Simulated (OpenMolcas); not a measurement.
# C8H18 (SMILES CCCCCC(C)C), step by step

Aim: a single-point energy (singlet C8H18, HF/STO-3G), then a single-point energy (singlet C8H18, CASSCF(10,10)/STO-3G), then a single-point energy (singlet C8H18, CASPT2(10,10)/STO-3G), then a single-point energy (triplet C8H18, CASPT2(10,10)/STO-3G) of C8H18. 

Program for the calculation: OpenMolcas 26.06.

## 1. Starting point

The species is C8H18 (26 atoms), meant as a singlet with charge 0. SMILES: `CCCCCC(C)C`. The shape is that of a PBE0-D4/def2-TZVP optimisation. This is one conformer, not always the lowest.

Some bond lengths: C1–C2 1.519 Å, C2–C3 1.520 Å, C3–C4 1.520 Å, C4–C5 1.523 Å, C5–C6 1.528 Å, C6–C7 1.522 Å, C6–C8 1.522 Å, C1–H9 1.094 Å, C1–H10 1.092 Å, C1–H11 1.094 Å, C2–H12 1.096 Å, C2–H13 1.096 Å, C3–H14 1.098 Å, C3–H15 1.096 Å, C4–H16 1.096 Å, C4–H17 1.096 Å. Some angles: C1–C2–C3 113.1°, C2–C3–C4 113.1°, C3–C4–C5 114.4°, C4–C5–C6 116.1°, C5–C6–C7 112.2°, C5–C6–C8 110.0°, C7–C6–C8 110.6°, C1–C2–H12 109.7°, C1–C2–H13 109.6°, C3–C2–H12 109.2°.

## 2. A single-point energy at HF/STO-3G (RICD fitting) (run 1)

The input, coord.xyz:

```xyz
26

C     -1.363600    -2.913900    -1.962400
C     -1.493600    -1.411000    -1.786700
C     -0.818500    -0.898000    -0.525400
C     -0.939200     0.607400    -0.353300
C     -0.365400     1.140500     0.953000
C      1.120100     0.875000     1.191500
C      1.991500     1.451300     0.085100
C      1.537900     1.428000     2.546200
H     -1.812800    -3.448800    -1.120700
H     -1.856000    -3.257800    -2.874900
H     -0.313300    -3.214100    -2.018300
H     -2.553600    -1.132000    -1.766800
H     -1.064400    -0.900000    -2.656600
H     -1.253000    -1.399900     0.349000
H      0.237900    -1.190300    -0.544900
H     -0.462800     1.107500    -1.204300
H     -1.998600     0.884400    -0.404900
H     -0.532400     2.224300     0.999600
H     -0.931700     0.711800     1.789200
H      1.274800    -0.211000     1.214100
H      1.772300     1.003700    -0.886900
H      1.838600     2.532100    -0.004000
H      3.051100     1.283000     0.294200
H      2.587300     1.209300     2.759900
H      1.412700     2.515400     2.575600
H      0.934500     1.003100     3.352900
```

The input, step1.input:

```
* C8H18 Hartree-Fock
&GATEWAY
Coord=coord.xyz
Basis=STO-3G
Group=NoSym
RICD
&SEWARD
&SCF
PrOrbitals=1 1
```

Started as:

```bash
$ export MOLCAS_MEM=1860
$ pymolcas step1.input > step1.log
```

Standard output:

```text
--- Start Module: gateway ---
[...]
--- Stop Module: gateway /rc=_RC_ALL_IS_WELL_ ---
--- Start Module: seward ---
[...]
      Basis functions           58
--- Stop Module: seward /rc=_RC_ALL_IS_WELL_ ---
--- Start Module: scf ---
[...]
       Convergence after  12 Iterations
[...]
::    Total SCF energy                               -309.7452584962
[...]
      Total spin, S                                     0.0000000000
[...]
      Total electronic charge=   66.000000
      Total            charge=   -0.000000
[...]
      Dipole Moment (debye):
      Origin of the operator (angstrom)=   -0.0319    0.0269    0.0143
                   X= -2.6568E-02               Y= -3.5754E-03               Z= -6.2389E-04           Total=  2.6815E-02
      Quadrupole Moment (debye*angstrom):
[...]
--- Stop Module: scf /rc=_RC_ALL_IS_WELL_ ---
[...]
```

Run time: 2.4 s. Hardware: 1 thread of Arm Neoverse V1, shared host; peak memory 0.082 GiB.

## 3. The energy at CASSCF(10,10)/STO-3G (RICD fitting) (run 2)

coord.xyz is that of step 2.

The input, step2.input:

```
* C8H18 CASSCF

&gateway
  coord = coord.xyz
  basis = STO-3G
  group = NoSym
  ricd

&seward

&rasscf
  fileorb = $CurrDir/step1.ScfOrb
  spin = 1
  nactel = 10 0 0
  inactive = 28
  ras2 = 10
  orblisting = Nothing
  orbappear = Compact
```

Started as:

```bash
$ export MOLCAS_MEM=1860
$ pymolcas step2.input > step2.log
```

Standard output:

```text
--- Start Module: gateway ---
[...]
--- Stop Module: gateway /rc=_RC_ALL_IS_WELL_ ---
--- Start Module: seward ---
[...]
      Basis functions           58
--- Stop Module: seward /rc=_RC_ALL_IS_WELL_ ---
--- Start Module: rasscf ---
[...]
      Number of active orbitals                 10
[...]
      Spin quantum number                      0.0
[...]
      Active orbitals                           10
[...]
      Number of CSFs                         19404
[...]
      Number of root(s) required                 1
[...]
      Convergence after 19 iterations
[...]
      printout of CI-coefficients larger than  0.05 for root  1
      energy=    -309.830221
      conf/sym  1111111111     Coeff  Weight
             1  2222200000  -0.97578 0.95215
            36  2222000020   0.06167 0.00380
           102  2220220000   0.08301 0.00689
           212  2022200200   0.06421 0.00412
           239  0222202000   0.08056 0.00649
      Natural orbitals and occupation numbers for root  1
      sym 1:   1.978308   1.983594   1.984759   1.976515   1.979188   0.021808   0.020442   0.017636   0.019133   0.018618
      ************************************************************************************************************************
      *                                                    Final results                                                     *
[...]
::    RASSCF root number  1 Total energy:   -309.83022095
[...]
      Total electronic charge=   66.000000
      Total            charge=   -0.000000
[...]
      Dipole Moment (debye):
      Origin of the operator (angstrom)=   -0.0319    0.0269    0.0143
                   X= -3.2020E-02               Y=  6.0290E-03               Z=  2.2062E-02           Total=  3.9349E-02
      Quadrupole Moment (debye*angstrom):
[...]
--- Stop Module: rasscf /rc=_RC_ALL_IS_WELL_ ---
[...]
```

It took 6.9 s on 1 thread of Arm Neoverse V1, shared host; peak memory 0.082 GiB.

Run 3 isn't shown in full; the table further down has it.

## 4. The triplet: a single-point energy at CASPT2(10,10)/STO-3G (RICD fitting, ipea shift 0.25 Eh, pt2 variant SS) (run 4)

The input, step4.input:

```
* C8H18 CASPT2
&GATEWAY
COORD
26
angstrom
C       -1.363600      -2.913900      -1.962400
C       -1.493600      -1.411000      -1.786700
C       -0.818500      -0.898000      -0.525400
C       -0.939200       0.607400      -0.353300
C       -0.365400       1.140500       0.953000
C        1.120100       0.875000       1.191500
C        1.991500       1.451300       0.085100
C        1.537900       1.428000       2.546200
H       -1.812800      -3.448800      -1.120700
H       -1.856000      -3.257800      -2.874900
H       -0.313300      -3.214100      -2.018300
H       -2.553600      -1.132000      -1.766800
H       -1.064400      -0.900000      -2.656600
H       -1.253000      -1.399900       0.349000
H        0.237900      -1.190300      -0.544900
H       -0.462800       1.107500      -1.204300
H       -1.998600       0.884400      -0.404900
H       -0.532400       2.224300       0.999600
H       -0.931700       0.711800       1.789200
H        1.274800      -0.211000       1.214100
H        1.772300       1.003700      -0.886900
H        1.838600       2.532100      -0.004000
H        3.051100       1.283000       0.294200
H        2.587300       1.209300       2.759900
H        1.412700       2.515400       2.575600
H        0.934500       1.003100       3.352900
BASIS = STO-3G
GROUP = NoSym
RICD
&SEWARD
&RASSCF
FILEORB = $CurrDir/step2.RasOrb
SPIN = 3
NACTEL = 10 0 0
INACTIVE = 28
RAS2 = 10
ORBLISTING = Nothing
ORBAPPEAR = Compact
&CASPT2
IMAGINARY = 0.2
```

Started as:

```bash
$ export MOLCAS_MEM=1860
$ pymolcas step4.input > step4.log
```

Standard output:

```text
--- Start Module: gateway ---
[...]
--- Stop Module: gateway /rc=_RC_ALL_IS_WELL_ ---
[...]
      Basis functions           58
[...]
--- Start Module: rasscf ---
[...]
      Number of active orbitals                 10
[...]
      Spin quantum number                      1.0
[...]
      Active orbitals                           10
[...]
      Number of CSFs                         29700
[...]
      Number of root(s) required                 1
[...]
      Convergence after 21 iterations
[...]
      printout of CI-coefficients larger than  0.05 for root  1
      energy=    -309.242581
      conf/sym  1111111111     Coeff  Weight
             4  2222u000u0  -0.50907 0.25915
             6  222u2u0000  -0.78808 0.62106
            15  22u220000u  -0.28004 0.07842
           447  222u0u0020  -0.06109 0.00373
           635  2220u200u0  -0.05553 0.00308
          1622  220u2u0002   0.05235 0.00274
[...]
      Natural orbitals and occupation numbers for root  1
      sym 1:   1.978304   1.983612   1.901919   1.342399   1.712666   0.657334   0.020443   0.017642   0.285981   0.099701
      ************************************************************************************************************************
      *                                                    Final results                                                     *
[...]
::    RASSCF root number  1 Total energy:   -309.24258125
[...]
      Total electronic charge=   66.000000
      Total            charge=   -0.000000
[...]
      Dipole Moment (debye):
      Origin of the operator (angstrom)=   -0.0319    0.0269    0.0143
                   X= -2.1200E-01               Y=  1.1961E-01               Z=  1.7649E-01           Total=  3.0066E-01
      Quadrupole Moment (debye*angstrom):
[...]
--- Stop Module: rasscf /rc=_RC_ALL_IS_WELL_ ---
[...]
--- Start Module: caspt2 ---
[...]
      E2 (Variational):          -0.3585194334
      Total energy:            -309.6011006886
[...]
      Reference weight:           0.87091
[...]
::    CASPT2 Root  1     Total energy:   -309.60110069
[...]
--- Stop Module: caspt2 /rc=_RC_ALL_IS_WELL_ ---
[...]
```

Run time: 19 s. Hardware: 1 thread of Arm Neoverse V1, shared host; peak memory 0.082 GiB.

## 5. All runs side by side

```
run                                                                    level      active rule  inactive  number of roots  partner  energy (Eh)  dipole moment (D) of the reference  wall time
  1                                                 HF/STO-3G (RICD fitting)                –         –                –     base  -309.745258                                0.03      2.4 s
  2                                      CASSCF(10,10)/STO-3G (RICD fitting)  frontier window        28                1     base  -309.830221                                0.04      6.9 s
  3  CASPT2(10,10)/STO-3G (RICD fitting, ipea shift 0.25 Eh, pt2 variant SS)  frontier window        28                1     base  -310.174591                                0.04       12 s
  4  CASPT2(10,10)/STO-3G (RICD fitting, ipea shift 0.25 Eh, pt2 variant SS)  frontier window        28                1  triplet  -309.601101                                0.30       19 s
```

## 6. Results

| quantity | value |
| --- | --- |
| triplet: total energy | -309.60110 Eh |
| triplet: dipole moment (CASSCF density) | 0.30 D |
| vertical energy of the triplet above the singlet | 15.605 eV |

In words: At this shape the triplet lies 15.61 eV (360 kcal/mol) above the singlet. In a minimal basis such a difference can be off by several eV, whatever the method. Below the HF energy at the same shape and in the same basis (STO-3G): CASSCF(10,10) -85.0 mEh; CASPT2(10,10) -429.3 mEh. Active-space methods hold only the correlation inside their space unless a perturbation or CI step follows. In runs 1, 2, 3, 4 the basis is minimal, so dipoles, gaps and forces are rough. All runs together took 40 s, the longest 19 s.
